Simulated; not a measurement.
# BaH: one candidate structure, part 2 of 3

Where does BaH go from the start given, ZrSi type (Cmcm, No. 63)?

DFT PBE, scalar-relativistic, plane waves, PAW. The steps go on from the part before.

## (4) A loose first relaxation (candidate A)

Input file input.yaml:

```yaml
crystal:
  lattice:
    - [1.8526254353, -6.9384684679, 0.0]
    - [1.8526254353, 6.9384684679, 0.0]
    - [0.0, 0.0, 4.0315941777]
  atoms:
    - { symbol: Ba, position: [0.3888664664, 0.6111335336, 0.75] }
    - { symbol: Ba, position: [0.6111335336, 0.3888664664, 0.25] }
    - { symbol: H, position: [0.0615457433, 0.9384542567, 0.75] }
    - { symbol: H, position: [0.9384542567, 0.0615457433, 0.25] }
basis:
  ecutwfc: 420
kpoints:
  mp_grid: { grid: [6, 6, 4] }
hamiltonian:
  xc: pbe
scf:
  occupations: { method: gaussian, width: 0.1 }
  lower_state_search: "off"
output:
  forces: true
  stress: true
  eigenvalues: true
relax:
  adjacent_minimum: "off"
  f_tol: 0.04
  max_steps: 70
  cell: { stress_tol: 0.4 }
```

Run with:

```sh
> dft run input.yaml --threads 1 --pin off --max-ram 2560MiB --backend cpu --events-out ev --progress --plain --runs-dir out
```

The program printed:

```text
Warning: RAYON_NUM_THREADS=1 ignored (pool sized by the plan → 1); use --threads N
Engine: dft, aarch64-unknown-linux-gnu
Pseudopotentials: kind: paw
Pseudopotential: Ba, paw, valence charge 10, recommended cutoff 420 eV (normal), Ba.paw
Pseudopotential: H, paw, valence charge 1, recommended cutoff 420 eV (normal), H.paw
Functional definition: PBE
  parameter kappa = 0.804
  parameter beta = 0.06672455060314922
  exchange = pbe_x(kappa = kappa, mu = beta*pi^2/3)
  correlation = pbe_c(beta = beta)
Crystal: 4 atoms, lattice volume = 103.647 Å³
Basis set: ecut = 420 eV, 2013 PW (Γ), exchange–correlation on 100×100×54 points (8 copies of the dense FFT grid, shifted against one another)
Bands: 15, of which v1, the nominal top of the filled ones, is band 11 counted from 1 (10 counted from 0)
Symmetry: 8 space group operations
Space group: Cmcm (ITA 63), of the structure as read, at distance tolerance 4.7e-5 Å
k-points: 39 of 144
Non-local potential: Ba, projectors of the file, l = 0: 3, l = 1: 2, l = 2: 2, l = 3: 2
Non-local potential: H, projectors of the file, l = 0: 2, l = 1: 1
PAW form: soft (Blöchl's): semilocal exchange-correlation on the pseudo side does not see the compensation charge
PAW one-centre angular grid: Ba, 194 points (default); XC on 64 Gauss nodes
PAW one-centre angular grid: H, 110 points (default); XC on 64 Gauss nodes
Initial density: superposition of atomic densities (neutral atoms: chi_scale 0, normalization atom), corrected by the library's trained network
Initial wavefunctions: pseudopotential atomic-orbital guess
Functional: x = pbe(κ = 0.804, μ = 0.2195149727645171), c = pbe(β = 0.06672455060314922)
SCF iter   1: F=—  HF=-11931.671431 eV  |F-HF|=—  |Δ(HF+E_count)|=         —  Δρ=2.85e-3  dr2=3.73e-2  ethr=1.77e-3  ⟨swp⟩=6.4  Hψ=3713  notcnv=0
preconditioner: auto → Kerker (q_TF=auto, 2.107 Å⁻¹)  [metal: Δε(μ)=0.076 eV  Ē_g=11.508 eV  σ=0.100 eV  W_gap=0.40  n_scr=14 (ndim 8)  ℏωp=15.5 eV  f_vac=0.000  D(μ)=2.03/eV (n_scr^D=14)]
SCF iter   2: F=—  HF=-11931.667659 eV  |F-HF|=—  |Δ(HF+E_count)|=   3.77e-3  Δρ=1.90e-3  dr2=1.70e-2  ethr=1.70e-4  ⟨swp⟩=1.0  Hψ=897  notcnv=0
SCF iter   3: F=—  HF=-11931.664503 eV  |F-HF|=—  |Δ(HF+E_count)|=   3.16e-3  Δρ=5.05e-4  dr2=7.80e-4  ethr=7.71e-5  ⟨swp⟩=2.9  Hψ=961  notcnv=0
SCF iter   4: F=—  HF=-11931.664388 eV  |F-HF|=—  |Δ(HF+E_count)|=   1.14e-4  Δρ=2.27e-4  dr2=1.38e-4  ethr=3.55e-6  ⟨swp⟩=1.8  Hψ=668  notcnv=0
SCF iter   5: F=—  HF=-11931.664373 eV  |F-HF|=—  |Δ(HF+E_count)|=   1.56e-5  Δρ=7.25e-5  dr2=1.23e-5  ethr=6.28e-7  ⟨swp⟩=2.5  Hψ=813  notcnv=0
SCF iter   6: F=—  HF=-11931.664374 eV  |F-HF|=—  |Δ(HF+E_count)|=   1.13e-6  Δρ=1.40e-5  dr2=2.21e-7  ethr=5.60e-8  ⟨swp⟩=2.8  Hψ=976  notcnv=0
SCF iter   7: F=-11931.664374 eV  HF=-11931.664374 eV  |F-HF|=4.05e-9  |Δ(HF+E_count)|=   1.39e-7  Δρ=2.57e-6  dr2=8.46e-9  ethr=4.55e-10  ⟨swp⟩=6.6  Hψ=3356  notcnv=0
SCF 1 converged in 7 iterations: F = -11931.664374 eV  dr2 = 8.46e-9
relax step   1: F+E_penalty+E_count = -11931.66437405 eV  Δ(F+E_penalty+E_count) = +0.000e0 eV  max|allowed force component| = 3.646e-2 eV/Å  Δτ_max = 0.0000 Å  P = +0.053 GPa  Ω = 103.647 Å³  (7 SCF iters, dr2 threshold 1.00e-7 eV, accepted)
Initial density: handed on by an earlier stage of this run
Initial wavefunctions: pseudopotential atomic-orbital guess (no wavefunctions were taken with the density)
iter 1 solved again at ethr=1.56e-6 eV; its pass at ethr=3.10e-3 eV (dr2=3.44e-4 eV) is discarded
SCF iter   1: F=—  HF=-11931.664372 eV  |F-HF|=—  |Δ(HF+E_count)|=         —  Δρ=2.59e-6  dr2=8.69e-9  ethr=1.56e-6  ⟨swp⟩=2.4  Hψ=5133  notcnv=0
eigensolver tolerance schedule: the retry pair's looser diagonalisation over-reported the residual by 39532.25 of it (diagonalisation noise at an unbounded share of the residual, at the tolerance the schedule requests for it); recorded, not acted on — ethr = c·dr2/N_el stays at c = 1.0e-1
preconditioner: auto → Kerker (q_TF=auto, 2.107 Å⁻¹)  [metal: Δε(μ)=0.073 eV  Ē_g=11.544 eV  σ=0.100 eV  W_gap=0.39  n_scr=14 (ndim 8)  ℏωp=15.5 eV  f_vac=0.000  D(μ)=2.07/eV (n_scr^D=14)]
SCF iter   2: F=—  HF=-11931.664374 eV  |F-HF|=—  |Δ(HF+E_count)|=   1.75e-6  Δρ=1.87e-6  dr2=4.73e-9  ethr=3.95e-11  ⟨swp⟩=3.1  Hψ=1452  notcnv=0
SCF iter   3: F=-11931.664374 eV  HF=-11931.664374 eV  |F-HF|=3.37e-10  |Δ(HF+E_count)|=   1.98e-9  Δρ=7.65e-7  dr2=1.11e-9  ethr=1.16e-11  ⟨swp⟩=4.0  Hψ=2823  notcnv=0
SCF 2 converged in 3 iterations: F = -11931.664374 eV  dr2 = 1.11e-9
relax step   2: F+E_penalty+E_count = -11931.66437405 eV  Δ(F+E_penalty+E_count) = -9.823e-10 eV  max|allowed force component| = 3.646e-2 eV/Å  Δτ_max = 0.0000 Å  P = +0.053 GPa  Ω = 103.647 Å³  stress off target by 2.23e-1 GPa  SCF on the basis re-selected at this cell (its energy is not comparable with the rows above)  (3 SCF iters)
basis re-selected at this cell: Δ(F+E_penalty+E_count) = -9.823e-10 eV, ΔP = -0.000 GPa vs the last step (what re-selecting the basis moved, of the pressure what is left beyond the Pulay correction that the steps carried, after the strain that the cell walked since its last selection, with what the two solves' SCF thresholds leave and, on support functions, any second-order correction that the steps lacked; it is no measure of the basis error at this ecutwfc). This SCF's stress stands 2.23e-1 GPa from its target on what of the cell is left free (relax.cell.stress_tol is 4.00e-1 GPa) and its largest allowed force component is 3.65e-2 eV/Å (relax.f_tol is 4.00e-2 eV/Å): within both
SCF converged after 3 iterations
Free energy (F): -11931.664374 eV
Harris-Foulkes:  -11931.664374 eV  (|F-HF|=3.37e-10)
Internal energy: -11931.654042 eV  (E = F + TS)
E sigma→0 (E₀):  -11931.659208 eV
Entropy (-TS):   -0.010332 eV (-2.583 meV/atom)
Fermi energy:    7.745467 eV
--- Per-component energies (eV) ---
  E_band       = -129.388227
  E_kinetic    = 362.568272
  E_local      = -680.202277  (includes V_loc(G=0)·N_el)
  E_nonlocal   = 116.855241
  E_hartree    = 219.070628
  E_xc         = -353.707240
  E_vxc        = -294.087059  (∫ρ·V_xc dr)
  E_paw        = -10452.609767  (= ΣΔE_a)
  E_vpaw       = -72.661349  (= ΣTr[D̂ρ^β])
  E_aug_tail   = -0.002187  (compensation charges beyond the density's cutoff)
  E_ewald      = -1143.626712
  E_smearing   = -0.010332  (= −TS)
  E_closure    = 0.000000  (closes the sum)
  Σ components = -11931.664374   (vs F -11931.664374, Δ=0.00e0)
--- Forces (eV/Å), atoms counted from 1 ---
  atom   1  Ba     0.00000000     0.03645999     0.00000000
  atom   2  Ba     0.00000000    -0.03645999     0.00000000
  atom   3  H      0.00000000     0.01852044     0.00000000
  atom   4  H      0.00000000    -0.01852044     0.00000000
  max |Σ_I F_I| component: 0.00e0 eV/Å
--- Stress (GPa, compression-positive) ---
       -0.017808       0.000000       0.000000
        0.000000       0.222846       0.000000
        0.000000       0.000000      -0.045671
  P = ⅓ Tr σ = 0.0531 GPa (0.531 kbar)
--- Band table (eV; the first three rows and the last of 39) ---
  k-point 0: bands = ["-21.1905", "-21.0442", "-6.8751", "-6.1723", "-5.8697", "-5.8485", "-5.8356", "-5.7400", "2.4562", "3.9320", "7.2915", "7.9571", "8.3913", "9.4659", "10.0147"]
  k-point 1: bands = ["-21.1446", "-21.0403", "-6.7955", "-6.5540", "-6.1819", "-5.8850", "-5.8054", "-5.7281", "3.1777", "4.5276", "7.7150", "7.9955", "8.3488", "8.4818", "10.2727"]
  k-point 2: bands = ["-21.0673", "-21.0673", "-6.8626", "-6.8626", "-6.1426", "-6.1426", "-5.7389", "-5.7389", "4.4050", "4.4050", "7.7969", "7.7969", "8.4571", "8.4571", "10.3016"]
  k-point 38: bands = ["-21.0673", "-21.0673", "-6.9407", "-6.9407", "-6.0428", "-6.0428", "-5.7390", "-5.7390", "4.3919", "4.3919", "7.3003", "7.3003", "8.1765", "8.1765", "10.7585"]
--- Relaxed structure (1 steps of the walk, 1 accepted, 1 SCFs on fresh bases) ---
  F+E_penalty+E_count = -11931.66437405 eV   max|allowed force component| = 3.646e-2 eV/Å   (the final SCF, on the basis selected at the relaxed cell)
  cell:  # Å, volume = 103.6473 Å³
    - [1.8526254353, -6.9384684679, 0.0]
    - [1.8526254353, 6.9384684679, 0.0]
    - [0.0, 0.0, 4.0315941777]
  atoms:
    - { symbol: Ba, position: [0.3888664664, 0.6111335336, 0.7499999999999999] }
    - { symbol: Ba, position: [0.6111335336, 0.3888664664, 0.24999999999999997] }
    - { symbol: H, position: [0.06154574330000001, 0.9384542567, 0.7499999999999999] }
    - { symbol: H, position: [0.9384542567, 0.06154574330000001, 0.24999999999999997] }
```

It took 10 s on 1 thread of Arm Neoverse V1, shared host; peak memory 0.39 GiB.

The steps of the relaxation:

```csv
step,energy from step 1 (eV/cell),largest force component (eV/Å),pressure (GPa),volume (Å³)
1,0.0000,0.0365,0.05,103.65
2,0.0000,0.0365,0.05,103.65
```

Step 1 is the start. Step 2 repeats the geometry before it on a plane-wave basis chosen anew for that cell, so its energy need not be comparable with the rows above.

Lengths and angles in the start's conventional setting:

|  | before | after | change |
| --- | --- | --- | --- |
| a (Å) | 3.705 | 3.705 | 0.0 % |
| b (Å) | 13.877 | 13.877 | 0.0 % |
| c (Å) | 4.032 | 4.032 | 0.0 % |
| volume (Å³/atom) | 25.91 | 25.91 | 0.0 % |
| shortest distance (Å) | 2.642 | 2.642 | 0.0 % |
| space group (0.01 Å) | Cmcm | Cmcm | same |

The run keeps the 8 symmetry operations of the start, so it could not have lowered the symmetry.

[end of part 2 of 3]
